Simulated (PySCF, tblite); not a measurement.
# B3F5H11MoN3, a small molecule taken as a stand-in for a surface group (cubic BN ring): infrared bands, NMR shifts, core binding energies and electronic excitations

Aim: the infrared bands, NMR shifts, core binding energies and electronic excitations of `[F][Mo]([F])([F])([F])([F])[BH-]1[NH2+][BH2-][NH2+][BH2-][NH2+]1`.

Computed with tblite 0.8.0 and PySCF 2.14.0; each step states its level. No surroundings beyond the atoms listed, unless a continuum is named. Atoms count from 0, parts from 1.

## 1. The system as given

23 atoms, charge 0, multiplicity 1; geometry: distance geometry start.

## 2. Relaxing the cluster with GFN2-xTB

What the job is given:

```
{"job": {"kind": "relax", "xc": "GFN2-xTB", "basis": "xTB"}, "charge": 0, "multiplicity": 1}
N      0.070985     0.389743    -1.253917
B      1.126566     1.474022    -0.910574
N      1.023145     1.839472     0.577030
B      1.275883     0.581656     1.440435
N      0.240539    -0.493306     1.090271
B      0.268354    -0.875805    -0.407284
Mo     2.033027    -1.793438    -0.871078
F      3.403421    -0.630472    -0.486508
F      1.755742    -2.752525     0.638490
F      3.374743    -2.977931    -1.174097
F      2.037899    -0.993933    -2.511656
F      0.982843    -3.027062    -1.671482
H      0.180082     0.150776    -2.253306
H     -0.837108     0.795890    -1.118965
H      0.940038     2.436134    -1.553213
H      2.190463     1.064538    -1.128114
H      1.721090     2.558979     0.812349
H      0.091788     2.227130     0.770432
H      1.176027     0.865326     2.547923
H      2.333291     0.164690     1.245984
H     -0.688591    -0.171648     1.350446
H      0.408259    -1.344571     1.634672
H     -0.598025    -1.607136    -0.630055
```

Method: GFN2-xTB geometry optimisation, gas phase.

Run with:

```bash
$ OMP_NUM_THREADS=1 python cluster_run.py task.json out
```

One launch serves the whole session: the jobs run in the order shown.

Standard output:

```text
step      E/eV     max force
  0   -1201.39651    5.171
  1   -1202.00385    2.728
  2   -1202.53987    2.604
  3   -1202.81575    1.964
  4   -1203.08376    1.020
  5   -1203.16048    0.897
  6   -1203.25648    0.724
  7   -1203.28486    0.718
  8   -1203.32569    0.471
  9   -1203.34753    0.497
 10   -1203.36644    0.514
 11   -1203.38417    0.322
 12   -1203.39796    0.310
 13   -1203.41089    0.452
 14   -1203.42592    0.435
 15   -1203.43726    0.253
 16   -1203.44595    0.219
 17   -1203.45367    0.307
 18   -1203.46227    0.359
 19   -1203.47100    0.267
 20   -1203.47769    0.172
 21   -1203.48250    0.182
 22   -1203.48690    0.226
 23   -1203.49158    0.183
 24   -1203.49581    0.169
 25   -1203.49866    0.121
 26   -1203.50067    0.134
 27   -1203.50279    0.132
 28   -1203.50534    0.150
 29   -1203.50806    0.120
 30   -1203.51065    0.117
 31   -1203.51311    0.122
 32   -1203.51598    0.141
 33   -1203.51995    0.180
 34   -1203.52505    0.193
 35   -1203.53040    0.193
 36   -1203.53505    0.154
 37   -1203.53839    0.127
 38   -1203.54128    0.139
 39   -1203.54503    0.168
 40   -1203.54990    0.201
 41   -1203.55525    0.268
 42   -1203.56176    0.302
 43   -1203.56862    0.235
 44   -1203.57551    0.203
 45   -1203.58018    0.190
 46   -1203.58543    0.194
 47   -1203.58965    0.197
 48   -1203.59408    0.191
 49   -1203.59756    0.138
 50   -1203.59975    0.095
 51   -1203.60133    0.080
 52   -1203.60249    0.078
 53   -1203.60386    0.071
 54   -1203.60514    0.078
 55   -1203.60638    0.070
 56   -1203.60750    0.078
 57   -1203.60890    0.089
 58   -1203.61079    0.099
 59   -1203.61317    0.100
 60   -1203.61591    0.114
 61   -1203.61918    0.136
 62   -1203.62302    0.124
 63   -1203.62656    0.122
 64   -1203.62845    0.112
 65   -1203.63077    0.119
 66   -1203.63233    0.109
 67   -1203.63525    0.111
 68   -1203.63738    0.136
 69   -1203.64034    0.112
 70   -1203.64291    0.099
 71   -1203.64545    0.113
 72   -1203.64786    0.136
 73   -1203.65024    0.116
 74   -1203.65217    0.122
 75   -1203.65405    0.111
 76   -1203.65600    0.086
 77   -1203.65864    0.078
 78   -1203.65990    0.086
 79   -1203.66152    0.082
 80   -1203.66247    0.061
 81   -1203.66335    0.067
 82   -1203.66414    0.073
 83   -1203.66482    0.066
 84   -1203.66541    0.038
 85   -1203.66590    0.052
 86   -1203.66642    0.058
 87   -1203.66721    0.067
 88   -1203.66800    0.056
 89   -1203.66869    0.051
 90   -1203.66917    0.044
 91   -1203.66961    0.052
 92   -1203.67008    0.063
 93   -1203.67065    0.053
 94   -1203.67122    0.039
 95   -1203.67167    0.034
 96   -1203.67197    0.044
 97   -1203.67237    0.041
 98   -1203.67265    0.042
 99   -1203.67291    0.040
100   -1203.67319    0.040
101   -1203.67357    0.045
102   -1203.67395    0.039
103   -1203.67428    0.041
104   -1203.67459    0.041
105   -1203.67497    0.057
106   -1203.67551    0.059
107   -1203.67609    0.048
108   -1203.67636    0.034
109   -1203.67656    0.032
110   -1203.67675    0.029
111   -1203.67693    0.027
112   -1203.67709    0.028
113   -1203.67723    0.024
114   -1203.67736    0.025
115   -1203.67748    0.038
116   -1203.67759    0.021
117   -1203.67767    0.015
118   -1203.67774    0.016
119   -1203.67782    0.025
120   -1203.67793    0.025
121   -1203.67800    0.017
122   -1203.67806    0.016
123   -1203.67811    0.016
124   -1203.67817    0.018
125   -1203.67822    0.016
126   -1203.67827    0.019
127   -1203.67832    0.015
128   -1203.67835    0.011
129   -1203.67838    0.013
130   -1203.67840    0.015
131   -1203.67843    0.017
132   -1203.67846    0.014
133   -1203.67850    0.014
134   -1203.67854    0.016
135   -1203.67858    0.014
136   -1203.67862    0.014
137   -1203.67867    0.017
138   -1203.67871    0.015
139   -1203.67874    0.015
140   -1203.67878    0.013
141   -1203.67882    0.014
142   -1203.67887    0.022
143   -1203.67892    0.024
144   -1203.67898    0.017
145   -1203.67906    0.023
146   -1203.67912    0.021
147   -1203.67920    0.028
148   -1203.67930    0.031
149   -1203.67945    0.038
150   -1203.67959    0.057
151   -1203.67972    0.053
152   -1203.67989    0.034
153   -1203.68013    0.032
154   -1203.68032    0.043
155   -1203.68072    0.075
156   -1203.68121    0.089
157   -1203.68169    0.079
158   -1203.68235    0.089
159   -1203.68298    0.060
160   -1203.68405    0.055
161   -1203.68483    0.067
162   -1203.68674    0.113
163   -1203.68950    0.113
164   -1203.69255    0.126
165   -1203.69646    0.256
166   -1203.69859    0.185
167   -1203.70129    0.114
168   -1203.70390    0.108
169   -1203.70703    0.115
170   -1203.70868    0.087
171   -1203.71079    0.080
172   -1203.71212    0.075
173   -1203.71383    0.076
174   -1203.71519    0.091
175   -1203.71638    0.091
176   -1203.71753    0.076
177   -1203.71857    0.065
178   -1203.71941    0.068
179   -1203.72011    0.051
180   -1203.72073    0.049
181   -1203.72121    0.057
182   -1203.72186    0.060
183   -1203.72243    0.057
184   -1203.72298    0.054
185   -1203.72345    0.054
186   -1203.72385    0.049
187   -1203.72418    0.051
188   -1203.72447    0.035
189   -1203.72473    0.030
190   -1203.72499    0.040
191   -1203.72527    0.056
192   -1203.72560    0.053
193   -1203.72595    0.049
194   -1203.72625    0.033
195   -1203.72647    0.032
196   -1203.72669    0.034
197   -1203.72694    0.048
198   -1203.72722    0.053
199   -1203.72750    0.039
200   -1203.72775    0.045
201   -1203.72775    0.045
202   -1203.73018    0.049
203   -1203.73025    0.010
204   -1203.73027    0.001
```

Along the way:

```csv
step,energy from step 0 (eV),largest force (eV/Å)
0,0.0000,5.1715
8,-1.9292,0.4708
16,-2.0494,0.2187
24,-2.0993,0.1688
32,-2.1195,0.1406
40,-2.1534,0.2015
48,-2.1976,0.1913
56,-2.2110,0.0782
64,-2.2319,0.1122
72,-2.2514,0.1366
80,-2.2660,0.0603
88,-2.2715,0.0559
96,-2.2755,0.0438
104,-2.2781,0.0409
112,-2.2806,0.0276
120,-2.2814,0.0258
128,-2.2818,0.0105
136,-2.2821,0.0137
144,-2.2825,0.0168
152,-2.2834,0.0341
160,-2.2875,0.0546
168,-2.3074,0.1078
176,-2.3210,0.0757
184,-2.3265,0.0543
192,-2.3291,0.0536
200,-2.3312,0.0456
204,-2.3338,0.0010
```

Distances of close pairs at the start and the end, largest changes first:

```csv
bond,before (Å),after (Å),change (Å)
B5–Mo6,2.042,2.288,+0.246
Mo6–F8,1.810,1.909,+0.099
Mo6–F10,1.825,1.757,-0.068
N0–B1,1.552,1.606,+0.054
B3–N4,1.533,1.587,+0.054
B5–H22,1.155,1.200,+0.045
B1–N2,1.535,1.580,+0.044
B3–H18,1.148,1.192,+0.044
```

## 3. Harmonic vibrations: GFN2-xTB

What the job is given:

```
{"job": {"kind": "ir", "xc": "GFN2-xTB", "basis": "xTB"}, "charge": 0, "multiplicity": 1}
N     -1.031142     0.343713    -1.115039
B     -0.303947     1.756725    -0.884529
N     -0.149975     1.982183     0.671489
B      0.375149     0.769219     1.529993
N     -0.676919    -0.391125     1.275076
B     -0.733277    -0.884561    -0.196359
Mo     1.237927    -1.917722    -0.726945
F      2.807741    -1.761508     0.185510
F      0.891740    -2.539715     1.044738
F      0.582017    -3.564768    -0.934768
F      1.873712    -0.417649    -1.385915
F      0.442773    -1.828466    -2.353283
H     -0.780945     0.084539    -2.065403
H     -2.032891     0.512864    -1.124333
H     -1.015935     2.607228    -1.330478
H      0.767629     1.739008    -1.380370
H      0.516379     2.737565     0.779898
H     -1.025561     2.313976     1.064272
H      0.360978     1.068573     2.683544
H      1.438089     0.398351     1.125927
H     -1.591869    -0.114887     1.621447
H     -0.367172    -1.173653     1.846587
H     -1.584500    -1.719891    -0.331058
```

Level: GFN2-xTB harmonic vibrations, gas phase.

Standard output:

```text
mode    cm-1     km/mol
  1      46.2      1.54
  2      61.8      3.68
  3      95.5      4.68
  4     117.7      5.98
  5     130.1     10.96
  6     160.7      0.34
  7     185.5      4.72
  8     205.6      8.63
  9     241.3     22.30
 10     245.5     90.23
 11     297.9     48.34
 12     321.8      3.09
 13     325.3     37.60
 14     350.8      3.04
 15     355.1     25.04
 16     364.6     46.67
 17     372.6     44.01
 18     406.6      9.67
 19     418.4      1.40
 20     446.4      2.40
 21     476.8     82.07
 22     505.8     83.51
 23     540.9     18.82
 24     562.1     92.48
 25     645.2     11.21
 26     664.1      2.92
 27     682.6      5.12
 28     737.5     11.40
 29     758.4     13.44
 30     809.8     17.59
 31     833.3     15.16
 32     851.1     95.21
 33     871.9      7.88
 34     928.3     24.63
 35     933.6     42.53
 36     966.1      7.66
 37    1003.9    202.39
 38    1013.3    194.73
 39    1042.0     13.47
 40    1053.9    137.45
 41    1073.2    306.80
 42    1086.1     59.90
 43    1132.3    142.19
 44    1148.0    137.69
 45    1174.3     16.29
 46    1192.1    188.46
 47    1197.1    176.66
 48    1231.7     47.62
 49    1255.4     75.52
 50    1481.8     86.43
 51    1492.0     69.24
 52    1516.8     65.78
 53    2368.7    146.09
 54    2425.0    334.80
 55    2425.5     76.75
 56    2459.9    213.89
 57    2572.2    104.91
 58    3361.6      2.07
 59    3372.0     35.78
 60    3374.7      2.34
 61    3384.5      0.35
 62    3391.6     23.90
 63    3437.6     11.31
```

The strongest bands and the atoms that carry them:

```csv
cm⁻¹,km/mol,atoms
1004,202.4,"H22 20 %, H12 13 %, H16 10 %"
1013,194.7,"H22 28 %, H21 10 %"
1073,306.8,"H12 26 %, B5 14 %, H21 13 %, H13 11 %"
1192,188.5,"H13 38 %, H12 19 %, N0 12 %"
2425,334.8,"H14 64 %, H19 29 %"
2460,213.9,H18 92 %
```

## 4. Nuclear shieldings: PBE0/def2-SVP+pcSseg-1

Same as in step 3 but for these lines:

```diff
@@ -1,2 +1,2 @@
-{"job": {"kind": "ir", "xc": "GFN2-xTB", "basis": "xTB"}, "charge": 0, "multiplicity": 1}
+{"job": {"kind": "nmr", "xc": "PBE0", "basis": {"default": "pcSseg-1", "Mo": "def2-SVP"}}, "charge": 0, "multiplicity": 1}
 N     -1.031142     0.343713    -1.115039
```

Level: GIAO PBE0/pcSseg-1 Mo:def2-SVP NMR shielding, scalar relativity only through core potentials, gas phase.

Standard output:

```text
coarse grid: 92768 points
cycle   1  E = -811.8291215662  dE = -6.523e+00  |g| = 1.560e+00  |ddm| = 4.807e+00
cycle   2  E = -809.0186537682  dE =  2.810e+00  |g| = 4.316e+00  |ddm| = 3.580e+00
cycle   3  E = -812.1968472074  dE = -3.178e+00  |g| = 6.189e-01  |ddm| = 2.944e+00
cycle   4  E = -812.2706256561  dE = -7.378e-02  |g| = 2.255e-01  |ddm| = 8.034e-01
cycle   5  E = -812.2762594057  dE = -5.634e-03  |g| = 1.274e-01  |ddm| = 1.801e-01
cycle   6  E = -812.2792205115  dE = -2.961e-03  |g| = 1.776e-02  |ddm| = 1.043e-01
cycle   7  E = -812.2792745482  dE = -5.404e-05  |g| = 7.006e-03  |ddm| = 1.806e-02
cycle   8  E = -812.2792857750  dE = -1.123e-05  |g| = 2.066e-03  |ddm| = 7.481e-03
cycle   9  E = -812.2792864660  dE = -6.910e-07  |g| = 1.229e-03  |ddm| = 2.613e-03
final grid: 198120 points
cycle  10  E = -812.2792942606  dE = -2.948e-08  |g| = 2.529e-03  |ddm| = 5.339e-03
cycle  11  E = -812.2792904146  dE =  3.846e-06  |g| = 5.461e-03  |ddm| = 4.754e-03
cycle  12  E = -812.2792953371  dE = -4.923e-06  |g| = 2.203e-04  |ddm| = 3.230e-03
cycle  13  E = -812.2792953462  dE = -9.164e-09  |g| = 8.732e-05  |ddm| = 2.395e-04
cycle  14  E = -812.2792953480  dE = -1.768e-09  |g| = 5.003e-05  |ddm| = 1.308e-04
cycle  15  E = -812.2792953488  dE = -7.637e-10  |g| = 1.166e-05  |ddm| = 6.972e-05
converged SCF energy = -812.2792953488

GIAO shielding tensors (ppm)
atom      isotropic    diamagn.    paramagn.     s11        s22        s33       span
  0 N      211.162     318.171    -107.009    183.902    211.092    238.492     54.590
  1 B      118.504     187.252     -68.747    112.173    116.324    127.014     14.841
  2 N      221.721     316.798     -95.077    204.002    210.699    250.461     46.459
  3 B      118.066     190.949     -72.882    115.289    116.401    122.509      7.220
  4 N      207.833     320.035    -112.201    174.875    197.504    251.120     76.245
  5 B       93.699     185.027     -91.328     76.339     96.340    108.417     32.078
  6 Mo         nan         nan         nan        nan        nan        nan        nan
  7 F     -184.267     475.658    -659.926   -298.687   -181.318    -72.796    225.891
  8 F     -145.371     474.041    -619.412   -282.686   -142.833    -10.593    272.093
  9 F     -171.684     474.840    -646.525   -306.640   -156.106    -52.307    254.334
 10 F     -132.326     477.558    -609.883   -322.210   -113.710     38.943    361.153
 11 F      -29.155     475.310    -504.465   -197.849     -0.123    110.506    308.356
 12 H       28.098      29.782      -1.684     21.235     24.668     38.390     17.154
 13 H       29.571      29.968      -0.397     23.486     26.298     38.930     15.444
 14 H       29.261      29.407      -0.146     25.493     29.701     32.587      7.094
 15 H       28.660      30.208      -1.549     25.794     28.885     31.299      5.505
 16 H       29.664      28.773       0.891     23.805     25.180     40.007     16.202
 17 H       30.127      29.912       0.215     24.349     26.850     39.183     14.834
 18 H       29.227      30.090      -0.863     25.484     29.394     32.803      7.318
 19 H       28.634      30.870      -2.236     24.890     28.899     32.113      7.224
 20 H       30.701      31.125      -0.425     25.895     27.056     39.151     13.256
 21 H       27.458      30.151      -2.693     20.868     22.246     39.259     18.391
 22 H       27.677      28.007      -0.330     23.518     29.201     30.312      6.794
```

It took 1.9 min on 1 thread of Arm Neoverse V1, shared host; peak memory 1.4 GiB.

The references, computed at this level on geometries of the same kind, shield at (ppm): 1H TMS 31.72, 19F CFCl3 170.9, 15N NH3 267.7, 11B BF3·OEt2 100.1. Their shielding less the atom's gives the shift. The references are single molecules in the gas phase, so shifts against H2O, NH3, PH3, H3PO4 or CFCl3 are not on the usual liquid scales and can be off by tens of ppm.

```csv
atoms,environment,σ (ppm),δ (ppm)
H21,hydrogen on a nitrogen bonded to 2 B,27.46,4.26
H22,"hydrogen on a boron bonded to Mo, 2 N",27.68,4.04
H12,hydrogen on a nitrogen bonded to 2 B,28.10,3.62
H19,hydrogen on a boron bonded to 2 N,28.63,3.08
H15,hydrogen on a boron bonded to 2 N,28.66,3.06
H18,hydrogen on a boron bonded to 2 N,29.23,2.49
H14,hydrogen on a boron bonded to 2 N,29.26,2.46
H13,hydrogen on a nitrogen bonded to 2 B,29.57,2.15
H16,hydrogen on a nitrogen bonded to 2 B,29.66,2.05
H17,hydrogen on a nitrogen bonded to 2 B,30.13,1.59
H20,hydrogen on a nitrogen bonded to 2 B,30.70,1.02
N4,"nitrogen bonded to 2 B, 2 H",207.8,59.9
N0,"nitrogen bonded to 2 B, 2 H",211.2,56.6
N2,"nitrogen bonded to 2 B, 2 H",221.7,46.0
B5,"boron bonded to Mo, 2 N, H",93.7,6.4
B3,"boron bonded to 2 N, 2 H",118.1,-18.0
B1,"boron bonded to 2 N, 2 H",118.5,-18.4
F7,fluorine bonded to Mo,-184.3,355.2
F9,fluorine bonded to Mo,-171.7,342.6
F8,fluorine bonded to Mo,-145.4,316.3
F10,fluorine bonded to Mo,-132.3,303.3
F11,fluorine bonded to Mo,-29.2,200.1
```

Atoms past Kr carry core potentials, so their printed shieldings have no meaning and are left out of the table.

Charges from the same density, by scheme (e):

```csv
atoms,Mulliken,ESP fit
N0,-0.51,-0.12
B1,0.04,0.22
N2,-0.47,-0.35
B3,0.00,0.19
N4,-0.49,-0.37
B5,0.29,-0.06
Mo6,1.49,1.53
F7,-0.38,-0.35
F8,-0.43,-0.39
F9,-0.36,-0.33
F10,-0.35,-0.30
F11,-0.41,-0.37
```

Mayer bond orders: N0–B1 0.70, B1–N2 0.74, N2–B3 0.73, B3–N4 0.72, N4–B5 0.77, B5–Mo6 0.85, Mo6–F7 0.94, Mo6–F8 0.83, Mo6–F9 0.99, Mo6–F10 0.98, Mo6–F11 0.90, B5–N0 0.74.

With diffuse functions Mulliken charges and Mayer bond orders lose their meaning; the other schemes are steadier.

Ring of atoms N0, B1, N2, B3, N4, B5: NICS(0) -2.1, NICS(1) -2.1, NICS(1)zz 0.3 ppm (means of both faces).

The fields below are evaluated on a grid from the run's orbitals.

Frontier orbitals at PBE0/def2-SVP+pcSseg-1, with the share of their density that lies nearest to each atom:

```csv
orbital,energy (eV),lies on
HOMO,-8.15,"Mo6 27 %; B5 18 %; H18, H22 about 9 % each"
LUMO,-3.83,"Mo6 67 %; F8, F11 about 8 % each; F7, F10 about 6 % each"
```

ELF in a plane through or near 6 of the atoms.

Ten even steps from '0' (0.00) to '9' (1.00):
```
0000000000000000000000000000
0000000000000000000000000000
0000000000000000000000000000
0000000000000000000100000000
0000000345300210017993000000
0000002688720630049998100000
0000001756820321269999400000
0000000366300024055995100000
0001242155110013032310000000
0001454554732000598510000000
0000242387521001756650000000
0000000122000253796640000000
0000001566300562254210000000
0000002676400452684000000000
0000000343100027999600000000
0000000010000028999810000000
0000000000000017999400000000
0000000000000000220000000000
0000000000000000000000000000
0000000000000000000000000000
```
The map spans 12.6 Å across and 10.3 Å up, centred on the molecule. Atoms in the plane (x, y in Å): B1 (1.6, 1.1), N2 (2.0, -0.4), B3 (0.9, -1.5), Mo6 (-2.3, 0.2), F11 (-2.3, 1.9), H18 (1.4, -2.5).

log10 of the density (e/Å³) in the same plane.

Ten even steps from ' ' (-4.0) to '@' (1.6):
```
                                                        
                                                        
                                  ........              
            ..--------::....::..::::::::::....          
          ..--++++++++==----==----========--::..        
        ..::==**####**++==++++====++++++++--::..        
      ..::--++##%%@@##++==++++++******##**==--::        
      --====++**####**++==++++**##@@##**++==--..        
    ..--++++****####**++++++++**##%%****++--::..        
    ::==++****##%%%%##**++++==++**####**++==::..        
    ..--==++**##%%%%##**++++++++**%%@@##**==--..        
      ::--==++********++++++****########**==--..        
      ..::--++**####**++++****####****++++--::          
        ..--==**##**++====++****##**++==--::..          
          ::--==++++==----==++**##**++==--..            
            ::--------::::--==++****++==--..            
              ......    ..::--========--::              
                          ..::::::::::....              
                            ..........                  
                                                        
```
The map spans 12.6 Å across and 10.3 Å up, centred on the molecule. Atoms in the plane (x, y in Å): B1 (1.6, 1.1), N2 (2.0, -0.4), B3 (0.9, -1.5), Mo6 (-2.3, 0.2), F11 (-2.3, 1.9), H18 (1.4, -2.5).

On the surface of density 0.002 e/bohr³ the electrostatic potential runs from -1.45 V near F8 to 2.78 V near H20.

(Continued in part 2 of 2.)
